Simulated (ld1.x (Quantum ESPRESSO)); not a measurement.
**A TM potential for protactinium, from input to tests**

Do these settings give a usable potential? It is generated, then checked for transferability, scattering, ghosts and hardness.

Method: ld1.x (Quantum ESPRESSO) 7.5, PBE, scalar-relativistic.

### Step 1. The atom and the settings

The settings as typed:

```json
{
 "element": "protactinium (Pa, Z = 91)",
 "type": "norm-conserving Troullier–Martins (Kleinman–Bylander form)",
 "frozen core": "[Xe] 4f14 5d10 6s2",
 "valence charge": "11",
 "reference configuration": "5f2 6p6 6d0 7s0 7p0 (charge +3)",
 "partial waves": "7s (bound, empty): rc 2.90 bohr; 6p (bound): rc 2.20 bohr; 5f (bound): rc 2.00 bohr; 6d (bound, empty): rc 2.85 bohr",
 "local potential": "the d channel",
 "core correction": "Bessel-smoothed model core, default radius (core density twice the valence density)"
}
```

The nodes and maxima of the atom's own shells, from an earlier all-electron run, set the scale for the radii.

All-electron outer shells of the reference configuration (PBE, scalar-relativistic, ld1.x):

| shell | level (eV) | outermost node (bohr) | outermost maximum (bohr) |
| --- | --- | --- | --- |
| 5d | -115.39 | 0.43 | 0.82 |
| 6s | -67.89 | 0.80 | 1.39 |
| 6p | -44.26 | 0.91 | 1.65 |
| 5f | -24.27 | 0.45 | 1.11 |
| 6d | -21.91 | 1.10 | 2.26 |
| 7s | -21.42 | 1.76 | 3.12 |
| 7p | -15.72 | 2.14 | 3.82 |

### Step 2. The generation run

The input, Pa.in:

```
 &input
   title='Pa', zed=91., rel=1, dft='PBE', iswitch=3,
   config='[Rn] 5f2 6d0 7s0 7p0',
   nld=4, rlderiv=3.15, eminld=-5.0, emaxld=5.0, deld=0.02
 /
 &inputp
   pseudotype=2, tm=.true., lloc=2,
   nlcc=.true., new_core_ps=.true.,
   file_pseudopw='Pa.UPF', file_wfcaegen='ae.wfc', file_wfcncgen='nc.wfc', file_beta='beta', file_chi='chi'
 /
4
7S  1  0   0.00   0.00  2.90  2.90  0.0
6P  2  1   6.00   0.00  2.20  2.20  0.0
5F  4  3   2.00   0.00  2.00  2.00  0.0
6D  3  2   0.00   0.00  2.85  2.85  0.0
 &test
   configts(1)='5f2 6p6 6d0 7s0 7p0'
 /
```

Run with:

```bash
$ ld1.x < Pa.in > Pa.out
```

What the program wrote to Pa.out (without the banner and most projector matrices):

```text
     Program LD1 v.7.5
     --------------------------- All-electron run ----------------------------

     Pa
     scalar relativistic calculation

     atomic number is 91.00
     dft =PBE   lsd =0 sic =0 latt =0  beta=0.20 tr2=1.0E-14
     Exchange-correlation= PBE
                           (   1   4   3   4   0   0   0)
     mesh =1291 r(mesh) = 100.90107 a.u. xmin = -7.00 dx = 0.01250
     1 Ry =  13.60569312 eV, c = 137.03599908

     n l     nl                  e(Ry)          e(Ha)          e(eV)
     1 0     1S 1( 2.00)     -8311.0184     -4155.5092   -113077.1652
     2 0     2S 1( 2.00)     -1548.7568      -774.3784    -21071.9096
     2 1     2P 1( 6.00)     -1290.8641      -645.4320    -17563.1003
     3 0     3S 1( 2.00)      -390.7364      -195.3682     -5316.2391
     3 1     3P 1( 6.00)      -318.9816      -159.4908     -4339.9664
     4 0     4S 1( 2.00)      -100.0412       -50.0206     -1361.1305
     4 1     4P 1( 6.00)       -76.6046       -38.3023     -1042.2592
     3 2     3D 1(10.00)      -255.8977      -127.9489     -3481.6660
     5 0     5S 1( 2.00)       -23.2942       -11.6471      -316.9336
     5 1     5P 1( 6.00)       -16.1106        -8.0553      -219.1959
     4 2     4D 1(10.00)       -52.7251       -26.3625      -717.3614
     6 0     6S 1( 2.00)        -4.9900        -2.4950       -67.8925
     5 2     5D 1(10.00)        -8.4808        -4.2404      -115.3868
     4 3     4F 1(14.00)       -27.2831       -13.6415      -371.2049
     6 1     6P 1( 6.00)        -3.2529        -1.6264       -44.2575
     5 3     5F 1( 2.00)        -1.7836        -0.8918       -24.2675
     6 2     6D 1( 0.00)        -1.6107        -0.8053       -21.9143
     7 0     7S 1( 0.00)        -1.5743        -0.7872       -21.4198
     7 1     7P 1( 0.00)        -1.1551        -0.5775       -15.7158

     final scf error:  8.5E-15 reached in  30 iterations

     Etot =  -54409.164568 Ry,  -27204.582284 Ha, -740274.396185 eV

     Ekin =   63784.212150 Ry,   31892.106075 Ha,  867828.416598 eV
     Encl = -137415.007582 Ry,  -68707.503791 Ha,-1869626.423653 eV
     Eh   =   20145.826801 Ry,   10072.913401 Ha,  274097.937168 eV
     Exc  =    -924.195937 Ry,    -462.097968 Ha,  -12574.326298 eV

     normalization and overlap integrals

     s(1S/1S) =  1.000000  <r> =   0.0139  <r2> =    0.0003  r(max) =   0.0082
     s(2S/2S) =  1.000000  <r> =   0.0582  <r2> =    0.0040  r(max) =   0.0492
     s(2P/2P) =  1.000000  <r> =   0.0541  <r2> =    0.0036  r(max) =   0.0419
     s(3S/3S) =  1.000000  <r> =   0.1502  <r2> =    0.0258  r(max) =   0.1390
     s(3P/3P) =  1.000000  <r> =   0.1543  <r2> =    0.0276  r(max) =   0.1407
     s(4S/4S) =  1.000000  <r> =   0.3258  <r2> =    0.1197  r(max) =   0.3093
     s(4P/4P) =  1.000000  <r> =   0.3506  <r2> =    0.1395  r(max) =   0.3293
     s(3D/3D) =  1.000000  <r> =   0.1403  <r2> =    0.0230  r(max) =   0.1152
     s(5S/5S) =  1.000000  <r> =   0.6818  <r2> =    0.5194  r(max) =   0.6467
     s(5P/5P) =  1.000000  <r> =   0.7680  <r2> =    0.6617  r(max) =   0.7147
     s(4D/4D) =  1.000000  <r> =   0.3642  <r2> =    0.1526  r(max) =   0.3334
     s(6S/6S) =  1.000000  <r> =   1.5021  <r2> =    2.5153  r(max) =   1.3863
     s(5D/5D) =  1.000000  <r> =   0.9067  <r2> =    0.9337  r(max) =   0.8201
     s(4F/4F) =  1.000000  <r> =   0.3622  <r2> =    0.1539  r(max) =   0.2906
     s(6P/6P) =  1.000000  <r> =   1.8236  <r2> =    3.7206  r(max) =   1.6514
     s(5F/5F) =  1.000000  <r> =   1.4872  <r2> =    2.6844  r(max) =   1.1070
     s(6D/6D) =  1.000000  <r> =   2.6000  <r2> =    7.6329  r(max) =   2.2572
     s(7S/7S) =  1.000000  <r> =   3.3380  <r2> =   12.3421  r(max) =   3.1241
     s(7P/7P) =  1.000000  <r> =   4.0683  <r2> =   18.3560  r(max) =   3.8158

     ------------------------ End of All-electron run ------------------------

     --------------------- Generating NC pseudopotential ---------------------

      Generating local pot.: lloc=2, matching radius rcloc =   2.8500

      Computing core charge for nlcc:

       r > 1.27 : true rho core
      Core charge pseudized with two Bessel functions
      Integrated core pseudo-charge :  23.35

      Wfc   7S  rcut= 2.898  Using Troullier-Martins method

      Wfc   6P  rcut= 2.202  Using Troullier-Martins method

      Wfc   5F  rcut= 1.992  Using Troullier-Martins method

     ------------------- End of pseudopotential generation -------------------

     [... the all-electron block is printed once more ...]


     Computing logarithmic derivative in   3.14373
     Computing logarithmic derivative in   3.14373
     Computing the partial wave expansion
     R is outside the sphere for l=    0 j= 0.00
     R is outside the sphere for l=    1 j= 0.00
       no projector for channel:   2
     R is outside the sphere for l=    3 j= 0.00

     ---------------------- Testing the pseudopotential ----------------------

     Pa
     scalar relativistic calculation

     atomic number is 91.00   valence charge is 11.00
     dft =PBE   lsd =0 sic =0 latt =0  beta=0.20 tr2=1.0E-14
     mesh =1291 r(mesh) = 100.90107 xmin = -7.00 dx = 0.01250

     n l     nl             e AE (Ry)        e PS (Ry)    De AE-PS (Ry)
     4 3     5F   1( 2.00)       -1.78363       -1.78363       -0.00000
     2 1     6P   1( 6.00)       -3.25287       -3.25287        0.00001
     3 2     6D   1( 0.00)       -1.61067       -1.61067        0.00000
     1 0     7S   1( 0.00)       -1.57433       -1.57433        0.00000
     3 1     7P   1( 0.00)       -1.15509       -1.16551        0.01042  !

     eps = 2.2E-15  iter =  4

     Etot =  -54409.164568 Ry,  -27204.582284 Ha, -740274.396185 eV
     Etotps =  -109.001946 Ry,     -54.500973 Ha,   -1483.047026 eV

     Ekin =      29.827364 Ry,      14.913682 Ha,     405.821965 eV
     Encl =     -90.020938 Ry,     -45.010469 Ha,   -1224.797253 eV
     Ehrt =      32.785038 Ry,      16.392519 Ha,     446.063162 eV
     Ecxc =     -64.531474 Ry,     -32.265737 Ha,    -877.995433 eV
     (Ecc =     -54.278953 Ry,     -27.139476 Ha,    -738.502775 eV)
     Epseu=     -17.061936 Ry,      -8.530968 Ha,    -232.139468 eV

     ---------------------- End of pseudopotential test ----------------------
```

Run time: 7.2 s. Hardware: 1 thread of Intel Xeon Platinum 8488C, shared host. This counts the later configuration tests of the new file too.

All-electron and pseudo partial waves u(r) = r·R(r), from the program's wave files:

| r (bohr) | 7s AE | 7s PS | 6d AE | 6d PS |
| --- | --- | --- | --- | --- |
| 0.145 | 0.0613 | 0.0230 | -0.0388 | 0.0008 |
| 0.290 | -0.1408 | 0.0457 | 0.2114 | 0.0064 |
| 0.435 | 0.1483 | 0.0681 | -0.0273 | 0.0211 |
| 0.580 | 0.2301 | 0.0898 | -0.2729 | 0.0481 |
| 0.725 | 0.0716 | 0.1110 | -0.3394 | 0.0893 |
| 0.870 | -0.1440 | 0.1315 | -0.2579 | 0.1452 |
| 1.015 | -0.3012 | 0.1517 | -0.1002 | 0.2140 |
| 1.160 | -0.3659 | 0.1721 | 0.0791 | 0.2928 |
| 1.305 | -0.3469 | 0.1938 | 0.2489 | 0.3767 |
| 1.450 | -0.2671 | 0.2178 | 0.3944 | 0.4604 |
| 1.595 | -0.1506 | 0.2457 | 0.5106 | 0.5380 |
| 1.740 | -0.0172 | 0.2789 | 0.5972 | 0.6044 |
| 1.885 | 0.1181 | 0.3189 | 0.6565 | 0.6555 |
| 2.030 | 0.2451 | 0.3663 | 0.6922 | 0.6895 |
| 2.175 | 0.3578 | 0.4204 | 0.7083 | 0.7064 |
| 2.320 | 0.4528 | 0.4788 | 0.7084 | 0.7076 |
| 2.465 | 0.5291 | 0.5368 | 0.6963 | 0.6960 |
| 2.610 | 0.5871 | 0.5883 | 0.6748 | 0.6747 |
| 2.755 | 0.6281 | 0.6281 | 0.6467 | 0.6467 |
| 2.900 | 0.6537 | 0.6537 | 0.6140 | 0.6140 |
| 3.045 | 0.6660 | 0.6660 | 0.5784 | 0.5784 |
| 3.190 | 0.6666 | 0.6666 | 0.5410 | 0.5410 |
| 3.335 | 0.6578 | 0.6578 | 0.5030 | 0.5030 |
| 3.480 | 0.6409 | 0.6409 | 0.4650 | 0.4650 |
| 3.625 | 0.6178 | 0.6178 | 0.4276 | 0.4276 |
| 3.770 | 0.5899 | 0.5899 | 0.3913 | 0.3913 |

(Part 1 of 2 ends here.)
